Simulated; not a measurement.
# BaNa2: a trial structure relaxed, part 2 of 2

Aim: relax BaNa2 from this start, ThSi2 type (I4_1/amd, No. 141), and see where it ends.

DFT PBE, scalar-relativistic, plane waves, PAW. The steps go on from the part before.

## 4. Second relaxation

Input file input.yaml:

```yaml
crystal:
  lattice:
    - [-2.6634256193, 2.6634256193, 10.325498136]
    - [2.6634256193, -2.6634256193, 10.325498136]
    - [2.6634256193, 2.6634256193, -10.325498136]
  atoms:
    - { symbol: Na, position: [0.4188905984, 0.4188905984, 0.0] }
    - { symbol: Na, position: [0.1688905984, 0.6688905984, 0.5] }
    - { symbol: Na, position: [0.3311094016, 0.8311094016, 0.5] }
    - { symbol: Na, position: [0.5811094016, 0.5811094016, 0.0] }
    - { symbol: Ba, position: [0.0, 0.0, 0.0] }
    - { symbol: Ba, position: [0.75, 0.25, 0.5] }
basis:
  ecutwfc: 420
kpoints:
  mp_grid: { grid: [10, 10, 10] }
hamiltonian:
  xc: pbe
scf:
  occupations: { method: gaussian, width: 0.1 }
output:
  forces: true
  stress: true
  eigenvalues: true
relax:
  adjacent_minimum: "off"
  f_tol: 0.01
  max_steps: 80
  cell: { stress_tol: 0.05 }
```

Run with:

```bash
> dft run input.yaml --threads 1 --pin off --max-ram 2560MiB --backend cpu --events-out ev --progress --plain --runs-dir out
```

Standard output:

```text
Warning: RAYON_NUM_THREADS=1 ignored (pool sized by the plan → 1); use --threads N
basis.fft_grid_basis auto: the FFT boxes are laid along the combinations [[1, 0, 1], [0, 1, 1], [0, 0, 1]] of the cell's own vectors, 5.327, 5.327 and 10.991 Å long. The dense box has 36×36×75 points. Along the cell's own vectors, as sized, it would have 75×75×75, 4.34 times as many. Of the 16 symmetry operations that the crystal satisfies within crystal.symmetry.tolerance (time reversal apart; of a slab, those that keep its plane) the dense box along the cell's own vectors carries 16, and the one as laid loses 12 of those. basis.fft_grid_basis: typed keeps the cell's own vectors: state it where this run's energies or levels are differenced outside the engine with another run's, or held beside a run that keeps those vectors.
Engine: dft, aarch64-unknown-linux-gnu
Pseudopotentials: kind: paw
Pseudopotential: Na, paw, valence charge 9, recommended cutoff 420 eV (normal), Na.paw
Pseudopotential: Ba, paw, valence charge 10, recommended cutoff 420 eV (normal), Ba.paw
Functional definition: PBE
  parameter kappa = 0.804
  parameter beta = 0.06672455060314922
  exchange = pbe_x(kappa = kappa, mu = beta*pi^2/3)
  correlation = pbe_c(beta = beta)
Crystal: 6 atoms, lattice volume = 292.990 Å³
Basis set: ecut = 420 eV, 5723 PW (Γ), FFT grids on a1+a3, a2+a3, a3, exchange–correlation on 72×72×150 points (8 copies of the dense FFT grid, shifted against one another)
Bands: 34, of which v1, the nominal top of the filled ones, is band 28 counted from 1 (27 counted from 0)
Symmetry: 16 space group operations
Space group: I41/amd (ITA 141), of the structure as read, at distance tolerance 6.6e-5 Å
k-points: 102 of 1000
Non-local potential: Na, projectors of the file, l = 0: 3, l = 1: 2, l = 2: 1
Non-local potential: Ba, projectors of the file, l = 0: 3, l = 1: 2, l = 2: 2, l = 3: 2
PAW form: soft (Blöchl's): semilocal exchange-correlation on the pseudo side does not see the compensation charge
PAW one-centre angular grid: Na, 110 points (default); XC on 64 Gauss nodes
PAW one-centre angular grid: Ba, 194 points (default); XC on 64 Gauss nodes
Initial density: superposition of atomic densities (neutral atoms: chi_scale 0, normalization atom), corrected by the library's trained network
Initial wavefunctions: pseudopotential atomic-orbital guess
Functional: x = pbe(κ = 0.804, μ = 0.2195149727645171), c = pbe(β = 0.06672455060314922)
SCF iter   1: F=—  HF=-17844.444902 eV  |F-HF|=—  |Δ(HF+E_count)|=         —  Δρ=1.67e-3  dr2=1.88e-2  ethr=1.77e-3  ⟨swp⟩=8.8  Hψ=16512  notcnv=0
preconditioner: auto → Kerker (q_TF=auto, 2.071 Å⁻¹)  [metal: Δε(μ)=0.006 eV  Ē_g=1.912 eV  σ=0.100 eV  W_gap=0.04  n_scr=50 (ndim 8)  ℏωp=6.1 eV  f_vac=0.000  D(μ)=4.52/eV (n_scr^D=24)]
SCF iter   2: F=—  HF=-17844.443686 eV  |F-HF|=—  |Δ(HF+E_count)|=   1.22e-3  Δρ=1.18e-3  dr2=1.01e-2  ethr=3.36e-5  ⟨swp⟩=2.8  Hψ=6866  notcnv=0  defer=1
SCF iter   3: F=—  HF=-17844.443270 eV  |F-HF|=—  |Δ(HF+E_count)|=   4.16e-4  Δρ=5.89e-4  dr2=1.49e-3  ethr=1.80e-5  ⟨swp⟩=2.1  Hψ=3976  notcnv=0  defer=1
SCF iter   4: F=—  HF=-17844.442816 eV  |F-HF|=—  |Δ(HF+E_count)|=   4.54e-4  Δρ=2.54e-4  dr2=2.20e-4  ethr=2.66e-6  ⟨swp⟩=3.0  Hψ=6544  notcnv=0  defer=1
SCF iter   5: F=—  HF=-17844.442772 eV  |F-HF|=—  |Δ(HF+E_count)|=   4.32e-5  Δρ=1.15e-4  dr2=1.70e-5  ethr=3.93e-7  ⟨swp⟩=2.0  Hψ=6298  notcnv=0  defer=1
SCF iter   6: F=—  HF=-17844.442712 eV  |F-HF|=—  |Δ(HF+E_count)|=   6.06e-5  Δρ=1.70e-5  dr2=1.13e-6  ethr=3.03e-8  ⟨swp⟩=2.0  Hψ=6220  notcnv=0  defer=1
SCF iter   7: F=-17844.442712 eV  HF=-17844.442712 eV  |F-HF|=1.20e-8  |Δ(HF+E_count)|=   4.80e-7  Δρ=3.78e-6  dr2=8.81e-8  ethr=1.79e-10  ⟨swp⟩=7.6  Hψ=18181  notcnv=0
SCF 1 converged in 7 iterations: F = -17844.442712 eV  dr2 = 8.81e-8
relax step   1: F+E_penalty+E_count = -17844.44271236 eV  Δ(F+E_penalty+E_count) = +0.000e0 eV  max|allowed force component| = 4.429e-3 eV/Å  Δτ_max = 0.0000 Å  P = -0.003 GPa  Ω = 292.990 Å³  (7 SCF iters, dr2 threshold 1.00e-7 eV, accepted)
Initial density: handed on by an earlier stage of this run
Initial wavefunctions: pseudopotential atomic-orbital guess (no wavefunctions were taken with the density)
iter 1 solved again at ethr=1.55e-7 eV; its pass at ethr=3.10e-3 eV (dr2=8.69e-5 eV) is discarded
SCF iter   1: F=—  HF=-17844.442768 eV  |F-HF|=—  |Δ(HF+E_count)|=         —  Δρ=3.79e-6  dr2=8.55e-8  ethr=1.55e-7  ⟨swp⟩=4.3  Hψ=27782  notcnv=0
preconditioner: auto → Kerker (q_TF=auto, 2.071 Å⁻¹)  [metal: Δε(μ)=0.001 eV  Ē_g=1.894 eV  σ=0.100 eV  W_gap=0.00  n_scr=50 (ndim 8)  ℏωp=6.1 eV  f_vac=0.000  D(μ)=4.53/eV (n_scr^D=24)]
SCF iter   2: F=—  HF=-17844.442712 eV  |F-HF|=—  |Δ(HF+E_count)|=   5.59e-5  Δρ=2.87e-6  dr2=5.20e-8  ethr=1.53e-10  ⟨swp⟩=2.7  Hψ=6486  notcnv=0
SCF iter   3: F=—  HF=-17844.442712 eV  |F-HF|=—  |Δ(HF+E_count)|=   1.45e-8  Δρ=1.98e-6  dr2=1.10e-8  ethr=9.29e-11  ⟨swp⟩=3.0  Hψ=5797  notcnv=0
SCF iter   4: F=—  HF=-17844.442712 eV  |F-HF|=—  |Δ(HF+E_count)|=   2.73e-9  Δρ=9.10e-7  dr2=1.10e-9  ethr=1.96e-11  ⟨swp⟩=2.0  Hψ=5717  notcnv=0
SCF iter   5: F=—  HF=-17844.442712 eV  |F-HF|=—  |Δ(HF+E_count)|=  6.62e-10  Δρ=2.88e-7  dr2=2.00e-10  ethr=1.96e-12  ⟨swp⟩=2.0  Hψ=5802  notcnv=0
SCF iter   6: F=-17844.442712 eV  HF=-17844.442712 eV  |F-HF|=5.09e-11  |Δ(HF+E_count)|=  1.02e-10  Δρ=1.35e-7  dr2=3.80e-11  ethr=1.00e-12  ⟨swp⟩=6.0  Hψ=11526  notcnv=0
SCF 2 converged in 6 iterations: F = -17844.442712 eV  dr2 = 3.80e-11
relax step   2: F+E_penalty+E_count = -17844.44271237 eV  Δ(F+E_penalty+E_count) = -1.065e-8 eV  max|allowed force component| = 4.440e-3 eV/Å  Δτ_max = 0.0000 Å  P = -0.003 GPa  Ω = 292.990 Å³  stress off target by 6.31e-3 GPa  SCF on the basis re-selected at this cell (its energy is not comparable with the rows above)  (6 SCF iters)
basis re-selected at this cell: Δ(F+E_penalty+E_count) = -1.065e-8 eV, ΔP = +0.000 GPa vs the last step (what re-selecting the basis moved, of the pressure what is left beyond the Pulay correction that the steps carried, after the strain that the cell walked since its last selection, with what the two solves' SCF thresholds leave and, on support functions, any second-order correction that the steps lacked; it is no measure of the basis error at this ecutwfc). This SCF's stress stands 6.31e-3 GPa from its target on what of the cell is left free (relax.cell.stress_tol is 5.00e-2 GPa) and its largest allowed force component is 4.44e-3 eV/Å (relax.f_tol is 1.00e-2 eV/Å): within both
SCF converged after 6 iterations
Free energy (F): -17844.442712 eV
Harris-Foulkes:  -17844.442712 eV  (|F-HF|=5.09e-11)
Internal energy: -17844.420039 eV  (E = F + TS)
E sigma→0 (E₀):  -17844.431376 eV
Entropy (-TS):   -0.022674 eV (-3.779 meV/atom)
Fermi energy:    3.343421 eV
--- Per-component energies (eV) ---
  E_band       = -1130.504580
  E_kinetic    = 812.087361
  E_local      = -6846.438755  (includes V_loc(G=0)·N_el)
  E_nonlocal   = 574.402928
  E_hartree    = 2511.747808
  E_xc         = -485.694124
  E_vxc        = -463.147919  (∫ρ·V_xc dr)
  E_paw        = -11504.015593  (= ΣΔE_a)
  E_vpaw       = -230.904201  (= ΣTr[D̂ρ^β])
  E_aug_tail   = -0.000130  (compensation charges beyond the density's cutoff)
  E_ewald      = -2906.509533
  E_smearing   = -0.022674  (= −TS)
  E_closure    = -0.000000  (closes the sum)
  Σ components = -17844.442712   (vs F -17844.442712, Δ=0.00e0)
--- Forces (eV/Å), atoms counted from 1 ---
  atom   1  Na     0.00000000     0.00000000     0.00444004
  atom   2  Na    -0.00000000    -0.00000000     0.00444004
  atom   3  Na    -0.00000000     0.00000000    -0.00444004
  atom   4  Na     0.00000000     0.00000000    -0.00444004
  atom   5  Ba     0.00000000     0.00000000    -0.00000000
  atom   6  Ba    -0.00000000     0.00000000     0.00000000
  max |Σ_I F_I| component: 1.73e-18 eV/Å
--- Stress (GPa, compression-positive) ---
       -0.001216      -0.000000      -0.000000
       -0.000000      -0.001216       0.000000
       -0.000000       0.000000      -0.006310
  P = ⅓ Tr σ = -0.0029 GPa (-0.029 kbar)
--- Band table (eV; the first three rows and the last of 102) ---
  k-point 0: bands = ["-49.4819", "-49.4805", "-49.4772", "-49.4758", "-26.0769", "-26.0764", "-21.4402", "-21.4402", "-21.4273", "-21.4084", "-21.4014", "-21.4014", "-21.3995", "-21.3922", "-21.3922", "-21.3883", "-21.3883", "-21.3803", "-11.2275", "-11.2042", "-11.1974", "-11.1974", "-11.1963", "-11.1963", "0.2898", "1.6240", "1.9901", "3.7496", "3.7825", "3.8766", "4.8623", "4.8623", "4.8673", "4.8673"]
  k-point 1: bands = ["-49.4818", "-49.4804", "-49.4773", "-49.4759", "-26.0767", "-26.0762", "-21.4403", "-21.4397", "-21.4279", "-21.4076", "-21.4026", "-21.4012", "-21.4008", "-21.3924", "-21.3924", "-21.3886", "-21.3864", "-21.3801", "-11.2261", "-11.2046", "-11.2010", "-11.2003", "-11.2002", "-11.1998", "0.4199", "1.7662", "2.0378", "3.7293", "3.7736", "3.9042", "4.4305", "4.6284", "4.7861", "4.9718"]
  k-point 2: bands = ["-49.4814", "-49.4800", "-49.4776", "-49.4762", "-26.0761", "-26.0757", "-21.4402", "-21.4380", "-21.4295", "-21.4081", "-21.4054", "-21.4006", "-21.4004", "-21.3931", "-21.3931", "-21.3893", "-21.3832", "-21.3795", "-11.2226", "-11.2109", "-11.2104", "-11.2101", "-11.2086", "-11.2028", "0.7946", "2.1644", "2.1896", "3.6875", "3.6899", "3.7710", "3.7833", "4.5448", "4.6480", "4.6571"]
  k-point 101: bands = ["-49.4813", "-49.4813", "-49.4764", "-49.4764", "-26.0766", "-26.0766", "-21.4402", "-21.4402", "-21.4208", "-21.4208", "-21.4011", "-21.4011", "-21.3928", "-21.3928", "-21.3880", "-21.3880", "-21.3870", "-21.3870", "-11.2159", "-11.2159", "-11.1984", "-11.1984", "-11.1953", "-11.1953", "0.6966", "0.6966", "3.1874", "3.1874", "3.7149", "3.7149", "4.5586", "4.5586", "5.6040", "5.6040"]
--- Relaxed structure (1 steps of the walk, 1 accepted, 1 SCFs on fresh bases) ---
  F+E_penalty+E_count = -17844.44271237 eV   max|allowed force component| = 4.440e-3 eV/Å   (the final SCF, on the basis selected at the relaxed cell)
  cell:  # Å, volume = 292.9896 Å³
    - [-2.6634256193, 2.6634256193, 10.325498136]
    - [2.6634256193, -2.6634256193, 10.325498136]
    - [2.6634256193, 2.6634256193, -10.325498136]
  atoms:
    - { symbol: Na, position: [0.4188905984, 0.4188905984, 0.0] }
    - { symbol: Na, position: [0.1688905984, 0.6688905984, 0.49999999999999994] }
    - { symbol: Na, position: [0.3311094016, 0.8311094015999999, 0.5] }
    - { symbol: Na, position: [0.5811094016, 0.5811094016, 0.0] }
    - { symbol: Ba, position: [0.0, 0.0, 0.0] }
    - { symbol: Ba, position: [0.75, 0.25, 0.49999999999999994] }
```

It took 3.6 min on 1 thread of Arm Neoverse N1, shared host; peak memory 0.94 GiB.

Relaxation path:

```
step  E - E(step 1) (eV/cell)  largest force component (eV/Å)  pressure (GPa)  volume (Å³)
   1                   0.0000                          0.0044            0.00       292.99
   2                   0.0000                          0.0044            0.00       292.99
```

Step 1 is the start. Step 2 repeats the geometry before it on a plane-wave basis chosen anew for that cell, so its energy need not be comparable with the rows above.

Lengths and angles in the start's conventional setting:

|  | before | after | change |
| --- | --- | --- | --- |
| a (Å) | 5.327 | 5.327 | 0.0 % |
| b (Å) | 5.327 | 5.327 | 0.0 % |
| c (Å) | 20.651 | 20.651 | 0.0 % |
| volume (Å³/atom) | 48.83 | 48.83 | 0.0 % |
| shortest distance (Å) | 3.222 | 3.222 | 0.0 % |
| space group (0.01 Å) | I4_1/amd | I4_1/amd | same |

Forces and stress were held to the start's 16 operations: a distortion of lower symmetry was not tested.

## 5. Results

The summary covers parts 1 to 2. Changes of volume or cell count from the first structure of part 1.

Formation energies count from the elements, computed with the same settings in runs not shown here.

| quantity | value |
| --- | --- |
| cell (conventional) | a = 5.327 Å, b = 5.327 Å, c = 20.651 Å, α = 90.00°, β = 90.00°, γ = 90.00° |
| space group | I4_1/amd (No. 141) |
| volume | 48.83 Å³/atom |
| gap on the mesh | none (metal) |
| formation energy from the elements | +0.052 eV/atom |

**Reading.** The space group stayed I4_1/amd, and from the first guess the volume went from 42.39 to 48.83 Å³/atom. The formation energy of +0.05 eV/atom is positive, so the elements lie lower than this structure; another structure of the compound can lie lower.
